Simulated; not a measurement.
# C2H8AlNS2: molecular dynamics, part 2 of 2

The plan is to follow the molecule's vibrations and see whether its bonds hold. The start is relaxed first. Runs: 113 steps of 0.5 fs under a Langevin thermostat at 300 K; 150 steps of 0.25 fs at constant energy, with velocities drawn for 300 K. SMILES of the start: CN[C]([AlH2])(S)S.

RHF/STO-3G. The steps go on from the part before.

**9. The log goes on: dynamics from the start**

Output, continued (excerpt; [...] marks lines left out):

```text
md step    74: t =    18.50 fs  T =   164.0 K  F+E_penalty+E_count = -31525.68981447 eV  E_kin = 0.254419 eV  conserved = -31525.43539595 eV  (20 SCF iters)
[...]
md step    93: t =    23.25 fs  T =   174.4 K  F+E_penalty+E_count = -31525.70598576 eV  E_kin = 0.270563 eV  conserved = -31525.43542277 eV  (20 SCF iters)
[...]
md step   112: t =    28.00 fs  T =   122.8 K  F+E_penalty+E_count = -31525.62566684 eV  E_kin = 0.190417 eV  conserved = -31525.43524945 eV  (20 SCF iters)
[...]
md step   131: t =    32.75 fs  T =   102.8 K  F+E_penalty+E_count = -31525.59468477 eV  E_kin = 0.159473 eV  conserved = -31525.43521128 eV  (20 SCF iters)
[...]
md step   149: t =    37.25 fs  T =   129.6 K  F+E_penalty+E_count = -31525.63639290 eV  E_kin = 0.201046 eV  conserved = -31525.43534656 eV  (20 SCF iters)
[...]
Atom 6 at     0.402732    -1.944644    -0.308983 Å, force    -0.031606    -0.124808    -0.006492 eV/Å
Atom 7 at    -1.205012    -2.428840     0.251797 Å, force     0.185139     0.389372     0.010132 eV/Å
Atom 8 at    -0.053922    -1.692595     1.347154 Å, force     0.486280    -0.088725     1.404156 eV/Å
Atom 9 at    -1.361420    -0.323918    -0.853467 Å, force    -0.729932    -0.439969    -0.923685 eV/Å
Atom 10 at     2.802335     0.417486    -1.173607 Å, force     1.519532     0.079391     0.317377 eV/Å
Atom 11 at     0.813535    -0.068091    -2.667181 Å, force     0.027496    -0.060078     0.085440 eV/Å
Atom 12 at    -1.347310     2.600640     0.664387 Å, force    -0.065973    -0.395601     0.417729 eV/Å
Atom 13 at    -0.152227     1.309475     2.353245 Å, force     0.461476    -0.331459    -0.479920 eV/Å
Dipole moment:     0.080760    -0.199525    -0.190443 e Å
Checks for a lower state left out: stability, starts, cluster_reference, orbital_swaps, neighbouring_geometries, increment
```

Run time: 9.6 min. Hardware: 1 thread of AMD EPYC, shared host; peak memory 0.14 GiB.

**10. What the atoms did**

One step in 6; energies are changes from step 0:

| time (fs) | T (K) | potential energy change (meV/atom) | total energy change (meV/atom) |
| --- | --- | --- | --- |
| 0.0 | 300 | 0.0 | 0.00 |
| 1.5 | 250 | 5.5 | 0.02 |
| 3.0 | 174 | 14.0 | 0.04 |
| 4.5 | 161 | 15.5 | 0.03 |
| 6.0 | 174 | 13.9 | 0.01 |
| 7.5 | 160 | 15.6 | 0.02 |
| 9.0 | 145 | 17.2 | 0.03 |
| 10.5 | 169 | 14.5 | 0.02 |
| 12.0 | 198 | 11.3 | 0.01 |
| 13.5 | 182 | 13.0 | 0.02 |
| 15.0 | 161 | 15.5 | 0.03 |
| 16.5 | 173 | 14.1 | 0.02 |
| 18.0 | 173 | 14.0 | 0.01 |
| 19.5 | 138 | 18.0 | 0.03 |
| 21.0 | 118 | 20.2 | 0.03 |
| 22.5 | 151 | 16.5 | 0.02 |
| 24.0 | 188 | 12.4 | 0.01 |
| 25.5 | 168 | 14.6 | 0.02 |
| 27.0 | 128 | 19.0 | 0.03 |
| 28.5 | 125 | 19.4 | 0.02 |
| 30.0 | 127 | 19.2 | 0.02 |
| 31.5 | 109 | 21.2 | 0.03 |
| 33.0 | 104 | 21.7 | 0.03 |
| 34.5 | 130 | 18.8 | 0.02 |
| 36.0 | 147 | 16.9 | 0.01 |
| 37.5 | 124 | 19.5 | 0.02 |

time (fs), T (K) and a bar:
```
      0.0        300 ##############################
      1.8        236 ####################
      3.2        166 ##########
      5.0        166 ##########
      6.5        173 ###########
      8.2        149 #######
      9.8        152 ########
     11.5        192 ##############
     13.0        192 ##############
     14.8        162 #########
     16.2        170 ##########
     18.0        173 ###########
     19.5        138 #####
     21.2        120 ###
     22.8        159 #########
     24.5        188 #############
     26.0        153 ########
     27.8        123 ###
     29.2        129 ####
     31.0        115 ##
     32.5        102 
     34.2        125 ###
     35.8        147 #######
     37.5        124 ###
```

**11. Positions and forces**

Extended XYZ, with forces in eV/Å:

```xyz
14
time_fs=5.2 T=169 dE=0.2029
C    -0.514   -1.692    0.307    0.737    1.227   -0.571
N    -0.968   -0.261    0.155   -1.431   -1.729    0.041
C     0.123    0.729    0.019    1.645    0.777    1.154
Al    1.440    0.353   -1.335   -1.105   -0.473   -0.440
S    -0.602    2.341   -0.433   -0.492   -0.380    0.556
S     0.967    0.836    1.676    0.190   -0.232   -1.236
H     0.197   -1.948   -0.511   -0.850   -0.421    0.514
H    -1.380   -2.363    0.351    0.370    0.232   -0.391
H     0.032   -1.778    1.230    0.246   -0.169    0.574
H    -1.482   -0.290   -0.738   -0.281    0.479   -0.190
H     2.820    0.594   -1.081    1.380    0.302    0.223
H     0.944   -0.209   -2.604    0.016    0.042   -0.058
H    -1.394    2.405    0.648    0.129    0.244   -0.450
H    -0.110    1.103    2.382   -0.555    0.101    0.273
14
time_fs=10.8 T=175 dE=0.1935
C    -0.494   -1.696    0.315    0.613    0.788    1.896
N    -0.975   -0.293    0.138   -0.852   -0.006   -0.552
C     0.131    0.733    0.010    0.498    0.239    1.605
Al    1.418    0.349   -1.342    1.760   -0.186   -0.102
S    -0.591    2.358   -0.423    0.052   -0.725   -0.209
S     0.959    0.839    1.674   -0.971    0.067   -0.446
H     0.202   -1.966   -0.455    0.540   -0.657   -0.797
H    -1.337   -2.380    0.322   -0.085   -0.016   -0.175
H     0.041   -1.795    1.287   -0.617    0.152   -0.945
H    -1.464   -0.317   -0.783    0.003    0.259    0.368
H     2.894    0.561   -1.049   -1.092   -0.084   -0.296
H     0.927   -0.208   -2.612   -0.024    0.047   -0.114
H    -1.350    2.397    0.651   -0.507    0.379    0.346
H    -0.146    1.163    2.392    0.683   -0.259   -0.579
14
time_fs=16.0 T=167 dE=0.2068
C    -0.463   -1.685    0.344   -0.625   -1.323   -3.245
N    -0.994   -0.325    0.115    1.412    1.951    0.784
C     0.149    0.743    0.035   -1.242   -0.464    0.356
Al    1.411    0.343   -1.350    0.962   -0.311   -0.097
S    -0.581    2.369   -0.413   -0.385   -0.783    0.486
S     0.944    0.842    1.668    0.648   -0.351   -0.434
H     0.238   -2.047   -0.457   -0.360    0.673    0.972
H    -1.297   -2.389    0.274    0.029    0.194    0.382
H     0.002   -1.798    1.284    0.721    0.132    1.476
H    -1.455   -0.311   -0.802   -0.239   -0.241   -0.462
H     2.862    0.524   -1.050   -0.438    0.005   -0.226
H     0.908   -0.199   -2.631    0.012    0.145    0.094
H    -1.358    2.438    0.676    0.075    0.241   -0.379
H    -0.124    1.197    2.348   -0.571    0.133    0.293
14
time_fs=21.5 T=124 dE=0.2731
C    -0.440   -1.696    0.330   -0.593    0.212    2.251
N    -0.992   -0.323    0.101    0.829    0.774   -0.208
C     0.142    0.744    0.067   -0.992   -0.365   -1.701
Al    1.412    0.333   -1.359   -1.460   -0.167    0.192
S    -0.574    2.373   -0.399   -0.187   -0.646    0.029
S     0.933    0.843    1.659    0.197   -0.104    0.934
H     0.268   -2.067   -0.382    1.092    0.146   -0.804
H    -1.267   -2.387    0.268   -0.437   -0.297    0.254
H     0.007   -1.776    1.370   -0.726    0.255   -1.891
H    -1.458   -0.329   -0.845    0.571    0.000    0.758
H     2.794    0.489   -1.076    1.560    0.202    0.177
H     0.889   -0.171   -2.642   -0.044    0.066    0.003
H    -1.365    2.514    0.664    0.024    0.014   -0.077
H    -0.152    1.242    2.326    0.165   -0.089    0.083
14
time_fs=26.8 T=133 dE=0.2594
C    -0.432   -1.707    0.340   -0.906    0.830   -2.407
N    -0.973   -0.308    0.089    0.362   -1.341    1.244
C     0.115    0.737    0.064    0.626    0.281   -1.427
Al    1.403    0.323   -1.366    0.704    0.374    0.843
S    -0.568    2.372   -0.386   -0.043   -0.247   -0.819
S     0.925    0.842    1.657   -0.345   -0.002    1.040
H     0.380   -2.045   -0.360   -1.025    0.455    0.530
H    -1.275   -2.409    0.294    0.466    0.200   -0.168
H    -0.040   -1.727    1.308    0.897   -0.156    2.077
H    -1.411   -0.348   -0.831   -0.327    0.224   -0.853
H     2.876    0.475   -1.090   -0.790   -0.090   -0.214
H     0.865   -0.136   -2.652   -0.078   -0.038   -0.136
H    -1.370    2.589    0.643   -0.136   -0.224    0.391
H    -0.167    1.276    2.321    0.595   -0.265   -0.102
14
time_fs=32.2 T=103 dE=0.3067
C    -0.435   -1.697    0.327    0.959    1.296    3.014
N    -0.951   -0.314    0.091   -1.853   -0.760   -1.271
C     0.102    0.736    0.031    1.643    0.375    0.686
Al    1.398    0.315   -1.365    0.725    0.330   -0.017
S    -0.564    2.369   -0.379   -0.758    0.406   -0.620
S     0.915    0.841    1.663    0.909   -0.550   -0.429
H     0.402   -1.977   -0.304    0.015   -0.363   -0.645
H    -1.243   -2.419    0.299   -0.069   -0.116   -0.444
H    -0.027   -1.694    1.380   -0.616   -0.264   -1.563
H    -1.381   -0.339   -0.869    0.089    0.079    0.825
H     2.881    0.452   -1.128   -0.845   -0.111   -0.104
H     0.833   -0.102   -2.674    0.115    0.028    0.266
H    -1.381    2.632    0.659    0.445   -0.592   -0.204
H    -0.128    1.285    2.315   -0.760    0.242    0.506
14
time_fs=37.5 T=124 dE=0.2733
C    -0.425   -1.665    0.356   -0.159   -0.939   -1.461
N    -0.958   -0.332    0.078   -0.208    1.816    0.572
C     0.121    0.742    0.013    0.241   -0.276    1.781
Al    1.399    0.311   -1.365   -1.281    0.102   -0.625
S    -0.565    2.369   -0.378   -0.242    0.266   -1.283
S     0.910    0.836    1.667   -0.204    0.003    0.192
H     0.403   -1.945   -0.309   -0.032   -0.125   -0.006
H    -1.205   -2.429    0.252    0.185    0.389    0.010
H    -0.054   -1.693    1.347    0.486   -0.089    1.404
H    -1.361   -0.324   -0.854   -0.730   -0.440   -0.924
H     2.802    0.417   -1.174    1.520    0.079    0.317
H     0.814   -0.068   -2.667    0.028   -0.060    0.085
H    -1.347    2.601    0.664   -0.066   -0.396    0.418
H    -0.152    1.310    2.353    0.462   -0.332   -0.480
```

On run 2: The temperature starts at 300 K and averages 136 K in the second half, where it ranges from 102 to 189 K. About half is expected from a start at a minimum: kinetic energy passes into potential energy until both shares match. The total energy strays from its start by at most 0.04 meV/atom, 0.2 % of the mean kinetic energy, which is good for a step of 0.25 fs. The bonding pattern survives the run.

**12. Results**

This closing draws on all 2 parts.

| quantity | value |
| --- | --- |
| relaxation of the start | 25 moves, 1.187 eV lower |
| run 1: length | 113 steps of 0.5 fs |
| run 1: temperature, first and last step | 279 and 167 K |
| run 1: temperature, second half | mean 292 K, from 158 to 416 K |
| run 1: potential energy, second half | +27 meV/atom from this run's first step |
| run 1: bonds formed or broken | 0 |
| run 2: length | 150 steps of 0.25 fs |
| run 2: temperature, first and last step | 300 and 124 K |
| run 2: temperature, second half | mean 136 K, from 102 to 189 K |
| run 2: potential energy, second half | +18 meV/atom from this run's first step |
| run 2: largest change of the total energy | 0.04 meV/atom |
| run 2: bonds formed or broken | 0 |

**Reading.** Mean temperatures of the second halves: 292 K, 136 K. No bond formed or broke in any run. 38 fs on 14 atoms is far too short and small for converged averages. The nuclei move classically, without zero-point motion, which matters most for hydrogen. In so small a basis the energies are only a sketch.
